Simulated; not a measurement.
**C₂H₆InN: geometry optimisation**

Aim: relax C₂H₆InN at this level.

Program: an electronic-structure code. Level of theory: RKS PBE0-D4/def2-TZVP. These are calculated values, not measurements.

### 1 Starting geometry

SMILES `NC=[CH][InH2]`, 10 atoms, charge 0, spin multiplicity 1.

Atoms are counted from 1 here; the program's logs count them from 0.

Bond lengths: N1–C2 1.370 Å, N1–H5 1.018 Å, N1–H6 1.023 Å, C2–C3 1.370 Å, C2–H7 1.109 Å, C3–In4 2.127 Å, C3–H8 1.102 Å, In4–H9 1.742 Å, In4–H10 1.762 Å. Angles: C2–N1–H5 119.4°, C2–N1–H6 118.7°, H5–N1–H6 116.2°, N1–C2–C3 127.8°, N1–C2–H7 112.3°, C3–C2–H7 119.9°, C2–C3–In4 125.4°, C2–C3–H8 115.4°, In4–C3–H8 119.2°, C3–In4–H9 122.3°, C3–In4–H10 118.2°, H9–In4–H10 119.5°.

As a file:

```mol
C2H6InN
  3D, bonds by distance, orders not assigned

 10  9  0  0  0  0  0  0  0  0999 V2000
    1.5614    0.5794   -0.2736 N   0  0
    1.0346   -0.5017    0.3820 C   0  0
   -0.2875   -0.7985    0.5855 C   0  0
   -1.9320    0.2965   -0.2010 In  0  0
    2.5305    0.5526   -0.5832 H   0  0
    0.9333    1.1834   -0.8092 H   0  0
    1.8195   -1.1588    0.8075 H   0  0
   -0.4816   -1.6905    1.2021 H   0  0
   -3.5854   -0.1282    0.1468 H   0  0
   -1.5928    1.6660   -1.2570 H   0  0
  1  2  8  0
  1  5  8  0
  1  6  8  0
  2  3  8  0
  2  7  8  0
  3  4  8  0
  3  8  8  0
  4  9  8  0
  4 10  8  0
M  END
```

### 2 Relaxation

Contents of input.yaml:

```yaml
crystal:
  periodic: [false, false, false]
  atoms:
    - { symbol: "N", position_ang: [1.561381, 0.579406, -0.273598] }
    - { symbol: C, position_ang: [1.034644, -0.501732, 0.382018] }
    - { symbol: C, position_ang: [-0.287501, -0.798532, 0.585549] }
    - { symbol: In, position_ang: [-1.932019, 0.296501, -0.200998] }
    - { symbol: H, position_ang: [2.530464, 0.552582, -0.5832] }
    - { symbol: H, position_ang: [0.933341, 1.183363, -0.809219] }
    - { symbol: H, position_ang: [1.819529, -1.158834, 0.807499] }
    - { symbol: H, position_ang: [-0.481555, -1.690535, 1.202147] }
    - { symbol: H, position_ang: [-3.585444, -0.128211, 0.14677] }
    - { symbol: H, position_ang: [-1.59283, 1.665982, -1.256957] }
basis:
  gaussian: { orbitals: def2-TZVP }
hamiltonian:
  xc: pbe0
  dispersion: d4
output:
  forces: true
relax:
  f_tol: 0.003
  max_steps: 120
```

Command:

```bash
dft run input.yaml --threads 1 --pin off --max-ram 2560MiB --backend cpu --events-out ev --progress --plain --runs-dir out
```

The log of the run, shortened:

```text
Warning: RAYON_NUM_THREADS=1 ignored (pool sized by the plan → 1); use --threads N
[...]
Functional definition: PBE0
[...]
1260 factors; their error is unknown
[...]
mean field -8831.25159767 eV, -324.5425101772 hartree, gradient 3.7e-5 eV, S^2 0.000000; 0 other end points of the search recorded, 0 dependent functions left out
[...]
reference -8831.25164084 eV, -324.5425117635 hartree; 23, 23 occupied and 156, 156 virtual orbitals, 1260 factors
relax step   1: F+E_penalty+E_count = -8831.41364427 eV  Δ(F+E_penalty+E_count) = +0.000e0 eV  max|allowed force component| = 7.191e-1 eV/Å  Δτ_max = 0.0000 Å  (30 SCF iters, accepted)
[...]
relax step   3: F+E_penalty+E_count = -8831.46104734 eV  Δ(F+E_penalty+E_count) = -4.260e-3 eV  max|allowed force component| = 4.838e-2 eV/Å  Δτ_max = 0.0173 Å  (34 SCF iters, accepted)
[...]
relax step   5: F+E_penalty+E_count = -8831.46123888 eV  Δ(F+E_penalty+E_count) = -1.173e-4 eV  max|allowed force component| = 2.412e-2 eV/Å  Δτ_max = 0.0027 Å  (34 SCF iters, accepted)
[...]
relax step   7: F+E_penalty+E_count = -8831.46134506 eV  Δ(F+E_penalty+E_count) = -5.397e-5 eV  max|allowed force component| = 1.093e-2 eV/Å  Δτ_max = 0.0041 Å  (33 SCF iters, accepted)
[...]
relax step   8: F+E_penalty+E_count = -8831.46136965 eV  Δ(F+E_penalty+E_count) = -2.459e-5 eV  max|allowed force component| = 5.751e-3 eV/Å  Δτ_max = 0.0030 Å  (33 SCF iters, accepted)
[...]
relax step   9: F+E_penalty+E_count = -8831.46137728 eV  Δ(F+E_penalty+E_count) = -7.629e-6 eV  max|allowed force component| = 2.154e-3 eV/Å  Δτ_max = 0.0018 Å  (34 SCF iters, accepted)
1260 factors; their error is unknown
[...]
mean field -8831.29761672 eV, -324.5442013460 hartree, gradient 7.4e-6 eV, S^2 0.000000; 1 other end points of the search recorded, 0 dependent functions left out
[...]
reference -8831.29765946 eV, -324.5442029166 hartree; 23, 23 occupied and 156, 156 virtual orbitals, 1260 factors
Total energy: -8831.46142002 eV, -324.5502210061 hartree
Atom 0 at     1.538180     0.591241    -0.255781 Å, force     0.000590    -0.001687     0.000065 eV/Å
Atom 1 at     1.020019    -0.496889     0.386186 Å, force     0.002154    -0.000671    -0.000849 eV/Å
Atom 2 at    -0.280269    -0.796191     0.576222 Å, force    -0.001099     0.000736    -0.000564 eV/Å
Atom 3 at    -1.903908     0.294815    -0.198825 Å, force    -0.000118    -0.000385     0.000579 eV/Å
Atom 4 at     2.484127     0.540421    -0.587187 Å, force    -0.001163     0.000388    -0.000109 eV/Å
Atom 5 at     0.915366     1.156679    -0.810891 Å, force    -0.000092     0.000516     0.000842 eV/Å
Atom 6 at     1.795734    -1.137295     0.807534 Å, force    -0.000312     0.000788     0.000603 eV/Å
Atom 7 at    -0.469003    -1.680079     1.175724 Å, force     0.000332     0.000233    -0.000177 eV/Å
Atom 8 at    -3.538523    -0.118392     0.146528 Å, force    -0.000466     0.000172    -0.000060 eV/Å
Atom 9 at    -1.561713     1.645679    -1.239499 Å, force     0.000174    -0.000090    -0.000329 eV/Å
Dipole moment:     0.474132    -0.012300    -0.137345 e Å
```

It took 4.4 min on 1 thread of Intel Xeon at 2.50GHz (Skylake/Cascade Lake), shared host; peak memory 0.41 GiB.

The steps of the relaxation:

```csv
step,energy from step 1 (eV),largest force component (eV/Å)
1,0.0000,0.7191
2,-0.0431,0.2706
3,-0.0474,0.0484
4,-0.0475,0.0324
5,-0.0476,0.0241
6,-0.0476,0.0121
7,-0.0477,0.0109
8,-0.0477,0.0058
9,-0.0477,0.0022
```

Bonds that changed most:

```csv
bond,before (Å),after (Å),change (Å)
In4–H10,1.762,1.739,-0.023
C2–C3,1.370,1.348,-0.022
C3–In4,2.127,2.104,-0.022
In4–H9,1.742,1.721,-0.021
C2–H7,1.109,1.091,-0.018
C3–H8,1.102,1.085,-0.017
N1–H6,1.023,1.008,-0.015
N1–H5,1.018,1.004,-0.014
```

### 3 Summary of results

| quantity | value |
| --- | --- |
| energy gained | 0.0477 eV |
| root mean square move | 0.034 Å |
| dipole moment | 2.37 D |

In words: Bond lengths: N1–C2 1.366 Å, N1–H5 1.004 Å, N1–H6 1.008 Å, C2–C3 1.348 Å, C2–H7 1.091 Å, C3–In4 2.104 Å, C3–H8 1.085 Å, In4–H9 1.721 Å, In4–H10 1.739 Å. Angles: C2–N1–H5 118.2°, C2–N1–H6 118.1°, H5–N1–H6 115.4°, N1–C2–C3 127.5°, N1–C2–H7 112.3°, C3–C2–H7 120.1°, C2–C3–In4 125.3°, C2–C3–H8 115.3°, In4–C3–H8 119.5°, C3–In4–H9 122.3°, C3–In4–H10 118.1°, H9–In4–H10 119.6°. No frequencies were computed here.
